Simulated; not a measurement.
# SrBi2Pd2: a trial structure relaxed

Where does SrBi2Pd2 go from the start given, structure listed in a database for this formula (P4/nmm, No. 129)?

Method: DFT PBE, scalar-relativistic, plane waves, PAW.

Symmetry: P4/nmm, No. 129, tetragonal system. The conventional cell has a = 4.840 Å, b = 4.840 Å, c = 10.937 Å, α = 90.00°, β = 90.00°, γ = 90.00°. Around Sr (site symmetry 4mm) lie 8 Pd at 3.53 to 3.73 Å and 9 Bi at 3.63 to 3.92 Å. Around Bi (site symmetry -4m2) lie 4 Pd at 2.80 Å. Around Bi (site symmetry 4mm) lie 5 Pd at 2.70 to 2.78 Å. Pd (site symmetry -4m2) has 4 Bi at 2.78 Å and 4 Pd at 3.42 Å and 4 Sr at 3.53 Å in its first shell of neighbours. Pd (site symmetry 4mm) has 5 Bi at 2.70 to 2.80 Å in its first shell of neighbours.

Coordinates:

```
Sr Bi Pd
1.0
     4.83972    0.00000    0.00000
     0.00000    4.83972    0.00000
     0.00000    0.00000   10.93681
Sr Bi Pd
2 4 4
Direct
  0.00000 0.50000 0.23445
  0.50000 0.00000 0.76555
  0.00000 0.00000 0.50000
  0.50000 0.50000 0.50000
  0.00000 0.50000 0.87566
  0.50000 0.00000 0.12434
  0.00000 0.00000 0.00000
  0.50000 0.50000 0.00000
  0.00000 0.50000 0.62910
  0.50000 0.00000 0.37090
```

The structure above is the start of the run; the results belong to its end.

Formation energies count from the elements, computed with the same settings in runs not shown here.

| quantity | value |
| --- | --- |
| cell | a = 4.887 Å, b = 4.887 Å, c = 11.011 Å, α = 90.00°, β = 90.00°, γ = 90.00° |
| space group | P4/nmm (No. 129) |
| volume | 26.30 Å³/atom |
| gap on the mesh | none (metal) |
| formation energy from the elements | -0.587 eV/atom |

In words: The space group stayed P4/nmm, and from the first guess the volume went from 25.62 to 26.30 Å³/atom. With -0.59 eV/atom it lies under the elements, which doesn't yet make it stable against other compounds of them. The runs treat Bi without spin-orbit coupling.

Q: Write the input and the launch command of the relaxation that these results rest on.

The input that was run (others would do too):

Input file input.yaml:

```yaml
crystal:
  lattice:
    - [4.8397212, 0.0, 0.0]
    - [0.0, 4.8397212, 0.0]
    - [0.0, 0.0, 10.93680624]
  atoms:
    - { symbol: Sr, position: [0.0, 0.5, 0.23445204] }
    - { symbol: Sr, position: [0.5, 0.0, 0.76554796] }
    - { symbol: Bi, position: [0.0, 0.0, 0.5] }
    - { symbol: Bi, position: [0.5, 0.5, 0.5] }
    - { symbol: Bi, position: [0.0, 0.5, 0.87565825] }
    - { symbol: Bi, position: [0.5, 0.0, 0.12434175] }
    - { symbol: Pd, position: [0.0, 0.0, 0.0] }
    - { symbol: Pd, position: [0.5, 0.5, 0.0] }
    - { symbol: Pd, position: [0.0, 0.5, 0.6290992] }
    - { symbol: Pd, position: [0.5, 0.0, 0.3709008] }
basis:
  ecutwfc: 420
kpoints:
  mp_grid: { grid: [8, 8, 4] }
hamiltonian:
  xc: pbe
scf:
  occupations: { method: gaussian, width: 0.1 }
output:
  forces: true
  stress: true
  eigenvalues: true
relax:
  adjacent_minimum: "off"
  f_tol: 0.01
  max_steps: 80
  cell: { stress_tol: 0.05 }
```

Launch:

```sh
$ dft run input.yaml --threads 1 --pin off --max-ram 2560MiB --backend cpu --events-out ev --progress --plain --runs-dir out
```

Wall-clock times with 10 atoms in the input: PBE single point, 18 s; PBE cell relaxation, 6.7 min. They ran on one thread of Arm Neoverse V1. Each time covers all that its run computed. The hosts were shared, and the program was a development build.
